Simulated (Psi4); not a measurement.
**C2H6BFO (SMILES COB(C)F): TPSS/cc-pVTZ (Coulomb fitting set, sweep point 1)**

What is the vertical singlet–triplet gap of C2H6BFO at TPSS/cc-pVTZ (Coulomb fitting set, sweep point 1)? 

The results are computed with Psi4 1.11.

### Step 1. The structure to begin with

The species is C2H6BFO (11 atoms), meant as a singlet with charge 0. As SMILES, `COB(C)F`. The shape is that of a PBE0-D4/def2-TZVP optimisation. This is one conformer, not always the lowest.

Bond lengths: C1–O2 1.408 Å, O2–B3 1.348 Å, B3–C4 1.569 Å, B3–F5 1.335 Å, C1–H6 1.092 Å, C1–H7 1.092 Å, C1–H8 1.093 Å, C4–H9 1.094 Å, C4–H10 1.090 Å, C4–H11 1.094 Å. Some angles: C1–O2–B3 123.8°, O2–B3–C4 126.0°, O2–B3–F5 114.4°, C4–B3–F5 119.6°, O2–C1–H6 109.0°, O2–C1–H7 108.9°, O2–C1–H8 112.4°, B3–C4–H9 111.5°, B3–C4–H10 111.3°, B3–C4–H11 111.4°.

### Step 2. A single-point energy at TPSS/cc-pVTZ (Coulomb fitting set, sweep point 1)

File c2h6bfo.py:

```python
import psi4

psi4.set_memory('1600 MB')
psi4.set_num_threads(1)
psi4.set_output_file('c2h6bfo.out', False)

m = psi4.geometry("""
C     -2.57834232     1.34378425     1.01761752
O     -0.45542400     2.32020574    -0.25567994
B      1.54692981     0.91217080    -0.96168162
C      1.87687599    -1.99914127    -0.51135989
F      3.36220072     2.20190888    -2.14672888
H     -2.75616555     2.28108841     2.84762830
H     -4.26908029     1.74667386    -0.09448631
H     -2.44530561    -0.69485230     1.31921781
H      1.79070448    -2.46987204     1.50044254
H      3.68005266    -2.66980507    -1.24740821
H      0.37095324    -3.07987564    -1.42863295
units au
symmetry c1
""")

psi4.set_options(dict(basis='cc-pVTZ', puream=True, scf_type='df', dft_radial_points=99, dft_spherical_points=590, df_basis_scf='def2-universal-jfit'))

result = psi4.energy("tpss")
print('E =', round(result, 9))
```

Launch:

```console
$ python c2h6bfo.py
```

c2h6bfo.out:

```text
[...]
  Running in c1 symmetry.
[...]
  Nuclear repulsion =  171.585248869805810
[...]
  Multiplicity = 1
[...]
  Nalpha       = 20
  Nbeta        = 20
[...]
    Number of basis functions: 234
[...]
   @DF-RKS iter   1:  -279.45744412817714   -2.68275e-01   4.73198e-03 DIIS/ADIIS
[...]
   @DF-RKS iter   9:  -279.99518164870977   -1.99466e-07   7.18417e-07 DIIS
[...]
    Orbital Energies [Eh]
    ---------------------
    Doubly Occupied:
       1A    -24.392132     2A    -18.902857     3A    -10.045720
       4A     -9.969940     5A     -6.639240     6A     -1.115763
       7A     -0.976126     8A     -0.657748     9A     -0.654067
      10A     -0.496246    11A     -0.455860    12A     -0.428850
      13A     -0.424830    14A     -0.387882    15A     -0.375190
      16A     -0.359377    17A     -0.354216    18A     -0.320799
      19A     -0.276406    20A     -0.276157
[...]
  @DF-RKS Final Energy:  -279.99518164870977
   => Energetics <=
    Nuclear Repulsion Energy =            171.5852488698058096
    One-Electron Energy =                -723.2338755344901529
    Two-Electron Energy =                 308.0250147248284520
    DFT Exchange-Correlation Energy =     -36.3715697088538761
    Empirical Dispersion Energy =           0.0000000000000000
    VV10 Nonlocal Energy =                  0.0000000000000000
    Total Energy =                       -279.9951816487097744
[...]
 Multipole Moments:
 ------------------------------------------------------------------------------------
     Multipole            Electronic (a.u.)      Nuclear  (a.u.)        Total (a.u.)
 ------------------------------------------------------------------------------------
 L = 1.  Multiply by 2.5417464519 to convert [e a0] to [Debye]
 Dipole X            :          5.1862458           -5.8590210           -0.6727752
 Dipole Y            :          5.3282795           -5.9568826           -0.6286031
 Dipole Z            :         -3.7296670            4.2002344            0.4705674
 Magnitude           :                                                    1.0340222
[...]
```

Standard output:

```text
E = -279.995181649
```

Wall time 89 s (1 thread of AMD EPYC 9R45 (Zen 5), shared host); peak memory 1.3 GiB.

### Step 3. The triplet, same level

File run.py:

```python
import psi4

psi4.set_memory('1600 MB')
psi4.set_num_threads(1)
psi4.core.set_output_file('output.dat', False)

m = psi4.geometry("""
0 3
C     -2.57834232     1.34378425     1.01761752
O     -0.45542400     2.32020574    -0.25567994
B      1.54692981     0.91217080    -0.96168162
C      1.87687599    -1.99914127    -0.51135989
F      3.36220072     2.20190888    -2.14672888
H     -2.75616555     2.28108841     2.84762830
H     -4.26908029     1.74667386    -0.09448631
H     -2.44530561    -0.69485230     1.31921781
H      1.79070448    -2.46987204     1.50044254
H      3.68005266    -2.66980507    -1.24740821
H      0.37095324    -3.07987564    -1.42863295
units bohr
symmetry c1
""")

options = {'reference': 'uks', 'puream': True, 'scf_type': 'df', 'dft_radial_points': 99, 'dft_spherical_points': 590, 'df_basis_scf': 'def2-universal-jfit', 'maxiter': 100}
psi4.set_options(options)

energy_value = psi4.energy('tpss/cc-pVTZ')
print(f'total energy {energy_value:.8f} hartree = {energy_value * 27.211386:.5f} eV')
```

Launch:

```console
$ python run.py
```

output.dat:

```text
[...]
  Running in c1 symmetry.
[...]
  Nuclear repulsion =  171.585248869805810
[...]
  Multiplicity = 3
[...]
  Nalpha       = 21
  Nbeta        = 19
[...]
    Number of basis functions: 234
[...]
   @DF-UKS iter   1:  -279.18722857237015    1.94030e-03   4.44635e-03 ADIIS/DIIS
[...]
   @DF-UKS iter  17:  -279.72695499543022   -3.13095e-07   5.54210e-07 DIIS
[...]
   @S^2 Observed:                2.004115958E+00
[...]
    Orbital Energies [Eh]
    ---------------------
    Alpha Occupied:
       1A    -24.386186     2A    -18.949247     3A    -10.069774
       4A    -10.010739     5A     -6.590034     6A     -1.108527
       7A     -1.012491     8A     -0.680771     9A     -0.675351
      10A     -0.517178    11A     -0.466639    12A     -0.452401
      13A     -0.445057    14A     -0.393979    15A     -0.385463
      16A     -0.374299    17A     -0.363000    18A     -0.342356
      19A     -0.317226    20A     -0.300934    21A     -0.015999
    Alpha Virtual:
      22A      0.012091    23A      0.044031    24A      0.061788
      25A      0.078071    26A      0.086148    27A      0.086843
[...]
  @DF-UKS Final Energy:  -279.72695499543022
   => Energetics <=
    Nuclear Repulsion Energy =            171.5852488698058096
    One-Electron Energy =                -722.6256983065413806
    Two-Electron Energy =                 307.6396792894288978
    DFT Exchange-Correlation Energy =     -36.3261848481235177
    Empirical Dispersion Energy =           0.0000000000000000
    VV10 Nonlocal Energy =                  0.0000000000000000
    Total Energy =                       -279.7269549954302192
  UHF NO Occupations:
  HONO-2 :   19  A 1.9992595
  HONO-1 :   20  A 1.0000000
[...]
 Multipole Moments:
 ------------------------------------------------------------------------------------
     Multipole            Electronic (a.u.)      Nuclear  (a.u.)        Total (a.u.)
 ------------------------------------------------------------------------------------
 L = 1.  Multiply by 2.5417464519 to convert [e a0] to [Debye]
 Dipole X            :          4.7284915           -5.8590210           -1.1305294
 Dipole Y            :          5.3820773           -5.9568826           -0.5748053
 Dipole Z            :         -3.5947041            4.2002344            0.6055303
 Magnitude           :                                                    1.4054056
[...]
```

The script printed:

```text
total energy -279.72695500 hartree = -7611.75815 eV
```

Wall time 4.5 min (1 thread of AMD EPYC 9R45 (Zen 5), shared host); peak memory 1.4 GiB.

### Step 4. Outcome

Level: TPSS/cc-pVTZ (Coulomb fitting set, sweep point 1).

| quantity | value |
| --- | --- |
| singlet: total energy | -279.99518 Eh |
| singlet: dipole moment | 2.63 D |
| singlet: HOMO energy | -7.51 eV |
| singlet: LUMO energy | 0.21 eV |
| singlet: HOMO–LUMO gap | 7.73 eV |
| triplet: total energy | -279.72695 Eh |
| triplet: dipole moment | 3.57 D |
| triplet: HOMO energy (highest over α and β) | -0.44 eV |
| triplet: ⟨S²⟩ | 2.004 |
| vertical energy of the triplet above the singlet | 7.299 eV |

At this shape the triplet lies 7.30 eV (168 kcal/mol) above the singlet.
